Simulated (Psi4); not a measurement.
# SiClOF2 (SMILES [O][Si](F)(F)Cl): UBLYP/def2-SVP

What is the vertical doublet–quartet gap of SiClOF2 at UBLYP/def2-SVP? 

The results are computed with Psi4 1.11.

8 further runs of the same task are left out: 7 that didn't finish, 1 set aside as unsound or not needed.

**1. The system as given**

The species is SiClOF2 (5 atoms), meant as a doublet with charge 0. As SMILES, `[O][Si](F)(F)Cl`. Geometry: relaxed at PBE0-D4/def2-TZVP.

Bond lengths: O1–Si2 1.641 Å, Si2–F3 1.569 Å, Si2–F4 1.569 Å, Si2–Cl5 2.005 Å. Angles: O1–Si2–F3 112.3°, O1–Si2–F4 112.3°, O1–Si2–Cl5 102.8°, F3–Si2–F4 106.3°, F3–Si2–Cl5 111.7°, F4–Si2–Cl5 111.7°.

**2. A single-point energy at UBLYP/def2-SVP**

input.dat

```
memory 2200 mb

molecule m {
  0 2
  O     -0.32711159     0.09202966     3.06589166
  Si     0.13417055    -0.17423275     0.01058247
  F     -0.70789141    -2.82192802    -1.02555437
  F      2.98897981     0.14059562    -0.72546586
  Cl    -1.99385003     2.62426267    -1.40368857
  units au
  symmetry c1
}

set {
  basis                def2-SVP
  reference            uks
  puream               true
  e_convergence        1e-09
  d_convergence        1e-08
  scf_type             pk
  dft_radial_points    99
  dft_spherical_points 590
  maxiter              100
}

result, w = energy('blyp', return_wfn=True)
oeprop(w, 'MULLIKEN_CHARGES', 'MAYER_INDICES', 'DIPOLE')
```

On the command line:

```console
$ psi4 -i input.dat -o output.dat -n 1
```

output.dat:

```text
[...]
  Running in c1 symmetry.
[...]
  Nuclear repulsion =  309.297036903644539
[...]
  Multiplicity = 2
[...]
  Nalpha       = 29
  Nbeta        = 28
[...]
    Number of basis functions: 78
[...]
   @UKS iter   1: -1023.65671077176137    3.00727e-01   1.36088e-02 ADIIS/DIIS
[...]
   @UKS iter  18: -1024.24121679925975   -5.22959e-12   5.44440e-09 DIIS
[...]
   @S^2 Observed:                7.521645506E-01
[...]
    Orbital Energies [Eh]
    ---------------------
    Alpha Occupied:
       1A   -100.749524     2A    -65.602368     3A    -24.316371
       4A    -24.316292     5A    -18.849690     6A     -9.218100
       7A     -7.054031     8A     -7.048776     9A     -7.046187
      10A     -5.181954    11A     -3.605541    12A     -3.604818
      13A     -3.603301    14A     -1.105872    15A     -1.083568
      16A     -0.899396    17A     -0.795102    18A     -0.514314
      19A     -0.455307    20A     -0.447471    21A     -0.424719
      22A     -0.397311    23A     -0.392592    24A     -0.380696
      25A     -0.364919    26A     -0.353738    27A     -0.326917
      28A     -0.320437    29A     -0.300099
    Alpha Virtual:
[...]
  @UKS Final Energy: -1024.24121679925975
   => Energetics <=
    Nuclear Repulsion Energy =            309.2970369036445391
    One-Electron Energy =               -2033.7710228058801931
    Two-Electron Energy =                 779.0064733327178601
    DFT Exchange-Correlation Energy =     -78.7737042297418526
    Empirical Dispersion Energy =           0.0000000000000000
    VV10 Nonlocal Energy =                  0.0000000000000000
    Total Energy =                      -1024.2412167992597460
[...]
 Multipole Moments:
 ------------------------------------------------------------------------------------
     Multipole            Electronic (a.u.)      Nuclear  (a.u.)        Total (a.u.)
 ------------------------------------------------------------------------------------
 L = 1.  Multiply by 2.5417464519 to convert [e a0] to [Debye]
 Dipole X            :          0.3782674           -0.5221094           -0.1438420
 Dipole Y            :         -0.3166223            0.5355367            0.2189145
 Dipole Z            :         -1.5320301            1.1473129           -0.3847172
 Magnitude           :                                                    0.4654261
[...]
  Mulliken Charges: (a.u.)
   Center  Symbol    Alpha    Beta     Spin     Total
       1     O     4.55433  3.69019  0.86414 -0.24453
       2    SI     6.56561  6.58630 -0.02069  0.84809
       3     F     4.62635  4.61862  0.00772 -0.24497
       4     F     4.62629  4.61856  0.00772 -0.24485
       5    CL     8.62742  8.48632  0.14110 -0.11375
   Total alpha = 29.00000, Total beta = 28.00000, Total charge =  0.00000
  Mayer Bond Indices:
  Total Bond Index:
[...]
```

Wall time 19 s (1 thread of AMD EPYC 7R43 (Zen 3), shared host); peak memory 0.75 GiB.

**3. The quartet: energy and gradient at UBLYP/def2-SVP**

clf2osi.xyz

```xyz
5
ClF2OSi
O     -0.173100     0.048700     1.622400
Si     0.071000    -0.092200     0.005600
F     -0.374600    -1.493300    -0.542700
F      1.581700     0.074400    -0.383900
Cl    -1.055100     1.388700    -0.742800
```

job.py

```python
import psi4

psi4.set_memory('2200 MB')
psi4.set_num_threads(1)
psi4.core.set_output_file('psi4.out', False)

with open('clf2osi.xyz') as f:
    atoms = ''.join(f.readlines()[2:])
m = psi4.geometry('0 4\n' + atoms + 'symmetry c1')

options = {'basis': 'def2-SVP', 'reference': 'uks', 'puream': True, 'e_convergence': 1e-09, 'd_convergence': 1e-08, 'scf_type': 'pk', 'dft_radial_points': 99, 'dft_spherical_points': 590, 'maxiter': 100}
psi4.set_options(options)

e_tot = psi4.gradient('BLYP')
print('gradient / Eh bohr^-1')
print(e_tot.np.round(6))
```

On the command line:

```console
$ python job.py
```

psi4.out:

```text
[...]
  Running in c1 symmetry.
[...]
  Nuclear repulsion =  309.297036644550076
[...]
  Multiplicity = 4
[...]
  Nalpha       = 30
  Nbeta        = 27
[...]
    Number of basis functions: 78
[...]
   @UKS iter   1: -1023.00589975218122    9.51538e-01   1.57467e-02 ADIIS/DIIS
[...]
   @UKS iter  26: -1023.94632907638004   -2.16005e-12   8.38038e-10 DIIS
[...]
   @S^2 Observed:                3.754520527E+00
[...]
    Orbital Energies [Eh]
    ---------------------
    Alpha Occupied:
       1A   -100.771981     2A    -65.551841     3A    -24.299541
       4A    -24.299474     5A    -18.937351     6A     -9.241967
       7A     -7.078318     8A     -7.072763     9A     -7.071267
      10A     -5.140345    11A     -3.563115    12A     -3.562489
      13A     -3.562319    14A     -1.090082    15A     -1.068074
      16A     -0.975774    17A     -0.821391    18A     -0.516284
      19A     -0.456648    20A     -0.456016    21A     -0.443741
      22A     -0.418040    23A     -0.407899    24A     -0.390719
      25A     -0.381977    26A     -0.380293    27A     -0.363658
      28A     -0.356417    29A     -0.343298    30A     -0.012625
    Alpha Virtual:
[...]
  @UKS Final Energy: -1023.94632907638004
   => Energetics <=
    Nuclear Repulsion Energy =            309.2970366445500758
    One-Electron Energy =               -2033.3717892378517718
    Two-Electron Energy =                 778.8568457473896842
    DFT Exchange-Correlation Energy =     -78.7284222304681833
    Empirical Dispersion Energy =           0.0000000000000000
    VV10 Nonlocal Energy =                  0.0000000000000000
    Total Energy =                      -1023.9463290763800387
[...]
 Multipole Moments:
 ------------------------------------------------------------------------------------
     Multipole            Electronic (a.u.)      Nuclear  (a.u.)        Total (a.u.)
 ------------------------------------------------------------------------------------
 L = 1.  Multiply by 2.5417464519 to convert [e a0] to [Debye]
 Dipole X            :          0.0253263           -0.5221094           -0.4967831
 Dipole Y            :          0.0746339            0.5355367            0.6101706
 Dipole Z            :         -1.0485832            1.1473129            0.0987296
 Magnitude           :                                                    0.7930001
[...]
  -Total Gradient:
     Atom            X                  Y                   Z
    ------   -----------------  -----------------  -----------------
       1        0.019060262582    -0.013922793699    -0.097402029657
       2       -0.034545760827     0.039940070146     0.032873064128
       3        0.023576553106     0.078719641613     0.019734676514
       4       -0.083612413348    -0.007082978103     0.011080613868
       5        0.075553868674    -0.097677769584     0.033601687249
[...]
```

On the terminal:

```text
gradient / Eh bohr^-1
[[ 0.01906  -0.013923 -0.097402]
 [-0.034546  0.03994   0.032873]
 [ 0.023577  0.07872   0.019735]
 [-0.083612 -0.007083  0.011081]
 [ 0.075554 -0.097678  0.033602]]
```

It took 28 s on 1 thread of AMD EPYC 7R43 (Zen 3), shared host; peak memory 0.75 GiB.

**4. Outcome**

At UBLYP/def2-SVP:

| quantity | value |
| --- | --- |
| doublet: total energy | -1024.24122 Eh |
| doublet: dipole moment | 1.18 D |
| doublet: HOMO energy (highest over α and β) | -7.69 eV |
| doublet: LUMO energy (lowest over α and β) | -6.96 eV |
| doublet: ⟨S²⟩ | 0.752 |
| quartet: total energy | -1023.94633 Eh |
| quartet: dipole moment | 2.02 D |
| quartet: HOMO energy (highest over α and β) | -0.34 eV |
| quartet: ⟨S²⟩ | 3.755 |
| quartet: largest force on an atom | 6.581 eV/Å |
| vertical energy of the quartet above the doublet | 8.024 eV |

**Reading.** At this shape the quartet lies 8.02 eV (185 kcal/mol) above the doublet.
